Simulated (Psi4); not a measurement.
**DSD-PBEP86/aug-cc-pVDZ (density fitting for correlation) run of CH5As (SMILES [H][As]([H])C)**

What is the energy change on altering one bond length of CH5As at DSD-PBEP86/aug-cc-pVDZ (density fitting for correlation)? 

The results are computed with Psi4 1.11.

## 1. The molecule

CH5As has 7 atoms, charge 0, and is taken as a singlet. SMILES: `[H][As]([H])C`. The shape comes from GFN2-xTB, which is rough for such elements, and wasn't checked as a minimum.

Bond lengths: As1–C4 1.974 Å, As1–H2 1.502 Å, As1–H3 1.502 Å, C4–H5 1.090 Å, C4–H6 1.088 Å, C4–H7 1.090 Å. Angles: As1–C4–H5 109.4°, As1–C4–H6 112.2°, As1–C4–H7 109.4°, H2–As1–C4 94.6°, H3–As1–C4 94.7°, H5–C4–H6 108.9°, H5–C4–H7 107.9°, H6–C4–H7 108.9°, H2–As1–H3 89.1°.

## 2. A single-point energy at DSD-PBEP86/aug-cc-pVDZ (density fitting for correlation)

Input file ch5as.xyz:

```xyz
7
CH5As
As     0.470100     0.789770     0.905630
H      1.694920     0.846210     0.038200
H     -0.135210     1.890010     0.080990
C     -0.382110    -0.666070    -0.119610
H      0.107030    -1.610710     0.117350
H     -0.325250    -0.500170    -1.193270
H     -1.429490    -0.749050     0.170720
```

Input file run.py:

```python
import numpy as np
from ase.calculators.psi4 import Psi4
from ase.io import read

mol = read('ch5as.xyz')
calc = Psi4(atoms=mol, method='dsd-pbep86', basis='aug-cc-pVDZ', memory='1600MB', num_threads=1, charge=0, multiplicity=1, label='psi4-calc', reference='rks')
calc.psi4.set_options({'puream': True, 'e_convergence': 1e-09, 'd_convergence': 1e-08, 'scf_type': 'pk', 'dft_radial_points': 99, 'dft_spherical_points': 590, 'num_frozen_docc': 10})
mol.calc = calc

print(f'energy: {mol.get_potential_energy():.6f} eV')
```

Started as:

```
$ python run.py
```

psi4-calc.dat (excerpt; [...] marks lines left out):

```text
[...]
  Running in c1 symmetry.
[...]
  Nuclear repulsion =  110.166949954388144
[...]
  Multiplicity = 1
[...]
  Nalpha       = 22
  Nbeta        = 22
[...]
    Number of basis functions: 104
[...]
   @RKS iter   1: -2275.25209410036859   -3.24702e+00   1.09180e-02 DIIS/ADIIS
[...]
   @RKS iter  11: -2275.80205980754545   -8.18545e-12   3.25318e-09 DIIS
[...]
    Orbital Energies [Eh]
    ---------------------
    Doubly Occupied:
       1A   -430.263271     2A    -55.471897     3A    -49.464973
       4A    -49.464953     5A    -49.464115     6A    -10.867954
       7A     -7.679476     8A     -5.602625     9A     -5.602549
      10A     -5.598108    11A     -1.953478    12A     -1.952854
      13A     -1.948611    14A     -1.948501    15A     -1.945785
      16A     -0.886616    17A     -0.724564    18A     -0.524050
      19A     -0.521656    20A     -0.431018    21A     -0.421563
      22A     -0.329968
[...]
  @RKS Final Energy: -2275.80205980754545
   => Energetics <=
    Nuclear Repulsion Energy =            110.1669499543881443
    One-Electron Energy =               -3387.8319751095659740
    Two-Electron Energy =                1027.4680424781313377
    DFT Exchange-Correlation Energy =     -25.6050771304989730
    Empirical Dispersion Energy =           0.0000000000000000
    VV10 Nonlocal Energy =                  0.0000000000000000
    Total Energy =                      -2275.8020598075454473
[...]
 Multipole Moments:
 ------------------------------------------------------------------------------------
     Multipole            Electronic (a.u.)      Nuclear  (a.u.)        Total (a.u.)
 ------------------------------------------------------------------------------------
 L = 1.  Multiply by 2.5417464519 to convert [e a0] to [Debye]
 Dipole X            :          2.6748114           -2.8021983           -0.1273869
 Dipole Y            :          4.4843211           -4.6958744           -0.2115533
 Dipole Z            :          5.3950895           -5.7004798           -0.3053903
 Magnitude           :                                                    0.3927409
[...]
```

On the terminal:

```text
energy: -61932.170012 eV
```

Wall time 23 s (1 thread of Intel Xeon Platinum 8488C (Sapphire Rapids), shared host); peak memory 0.92 GiB.

## 3. The distorted shape, same level

Input file input.json:

```json
{
  "schema_name": "qcschema_input",
  "schema_version": 1,
  "molecule": {
    "schema_name": "qcschema_molecule",
    "schema_version": 2,
    "symbols": ["As", "H", "H", "C", "H", "H", "H"],
    "geometry": [0.61105239, 2.02799361, 1.57705204, 2.92562674, 2.13464975, -0.06215309, -0.53281773, 4.10714588, 0.01870829, -0.99939111, -0.72314528, -0.36037077, 0.20225739, -3.04380077, 0.22175936, -0.89194128, -0.40963971, -2.38929412, -2.97865246, -0.87995475, 0.18827341],
    "molecular_charge": 0,
    "molecular_multiplicity": 1,
    "fix_symmetry": "c1"
  },
  "driver": "energy",
  "model": {
    "method": "dsd-pbep86",
    "basis": "aug-cc-pVDZ"
  },
  "keywords": {
    "reference": "rks",
    "puream": true,
    "e_convergence": 1e-09,
    "d_convergence": 1e-08,
    "scf_type": "pk",
    "dft_radial_points": 99,
    "dft_spherical_points": 590,
    "num_frozen_docc": 10
  }
}
```

Started as:

```
$ psi4 --qcschema input.json -n 1 --memory 1600MB
```

stdout (excerpt; [...] marks lines left out):

```text
[...]
  Running in c1 symmetry.
[...]
  Nuclear repulsion =  108.818018750147758
[...]
  Multiplicity = 1
[...]
  Nalpha       = 22
  Nbeta        = 22
[...]
    Number of basis functions: 104
[...]
   @RKS iter   1: -2275.20166983308400   -3.32038e+00   1.09277e-02 ADIIS/DIIS
[...]
   @RKS iter  11: -2275.76294439089634   -6.82121e-12   3.92119e-09 DIIS
[...]
    Orbital Energies [Eh]
    ---------------------
    Doubly Occupied:
       1A   -430.266395     2A    -55.474956     3A    -49.468040
       4A    -49.468010     5A    -49.467164     6A    -10.899415
       7A     -7.682525     8A     -5.605650     9A     -5.605586
      10A     -5.601115    11A     -1.956495    12A     -1.955952
      13A     -1.951678    14A     -1.951474    15A     -1.948772
      16A     -0.872240    17A     -0.719687    18A     -0.527528
      19A     -0.485147    20A     -0.430108    21A     -0.407894
      22A     -0.332586
[...]
  @RKS Final Energy: -2275.76294439089634
   => Energetics <=
    Nuclear Repulsion Energy =            108.8180187501477576
    One-Electron Energy =               -3385.0549644121147139
    Two-Electron Energy =                1026.0520723537367758
    DFT Exchange-Correlation Energy =     -25.5780710826655344
    Empirical Dispersion Energy =           0.0000000000000000
    VV10 Nonlocal Energy =                  0.0000000000000000
    Total Energy =                      -2275.7629443908963367
[...]
 Multipole Moments:
 ------------------------------------------------------------------------------------
     Multipole            Electronic (a.u.)      Nuclear  (a.u.)        Total (a.u.)
 ------------------------------------------------------------------------------------
 L = 1.  Multiply by 2.5417464519 to convert [e a0] to [Debye]
 Dipole X            :          2.5049772           -2.6586108           -0.1536336
 Dipole Y            :          4.8808214           -4.9731745           -0.0923531
 Dipole Z            :          5.3205920           -5.6309194           -0.3103274
 Magnitude           :                                                    0.3583790
[...]
```

The result, in JSON:

```text
{
 "driver": "energy",
 "model": {
  "method": "dsd-pbep86",
  "basis": "aug-cc-pVDZ"
 },
 "success": true,
 "return_result": -2275.929330423297,
 "properties": {
  "calcinfo_nbasis": 104,
  "calcinfo_nmo": 104,
  "calcinfo_nalpha": 22,
  "calcinfo_nbeta": 22,
  "calcinfo_natom": 7,
  "nuclear_repulsion_energy": 108.81801875014776,
  "return_energy": -2275.929330423297,
  "scf_one_electron_energy": -3385.0549644121147,
  "scf_two_electron_energy": 1026.0520723537368,
  "scf_xc_energy": -25.578071082665534,
  "scf_dipole_moment": [-0.15363360074672716, -0.09235312581459709, -0.31032741009025333],
  "scf_total_energy": -2275.7629443908963,
  "scf_iterations": 11
 }
}
```

Run time: 23 s. Hardware: 1 thread of Intel Xeon Platinum 8488C (Sapphire Rapids), shared host; peak memory 0.88 GiB.

## 4. Outcome

At DSD-PBEP86/aug-cc-pVDZ (density fitting for correlation), 10 core orbitals frozen:

| quantity | value |
| --- | --- |
| first shape: total energy | -2275.96529 Eh |
| first shape: HOMO energy (SCF part's orbitals) | -8.98 eV |
| first shape: LUMO energy (SCF part's orbitals) | 0.55 eV |
| first shape: HOMO–LUMO gap (SCF part's orbitals) | 9.53 eV |
| distorted shape: total energy | -2275.92933 Eh |
| distorted shape: HOMO energy (SCF part's orbitals) | -9.05 eV |
| distorted shape: LUMO energy (SCF part's orbitals) | 0.51 eV |
| distorted shape: HOMO–LUMO gap (SCF part's orbitals) | 9.56 eV |
| energy change with the C4–H5 bond stretched from 1.090 to 1.417 Å | 0.978 eV |

**Reading.** With the C4–H5 bond stretched from 1.090 to 1.417 Å the energy rises by 0.98 eV (22.6 kcal/mol). The first shape isn't relaxed at this level, so the change isn't measured from a minimum.
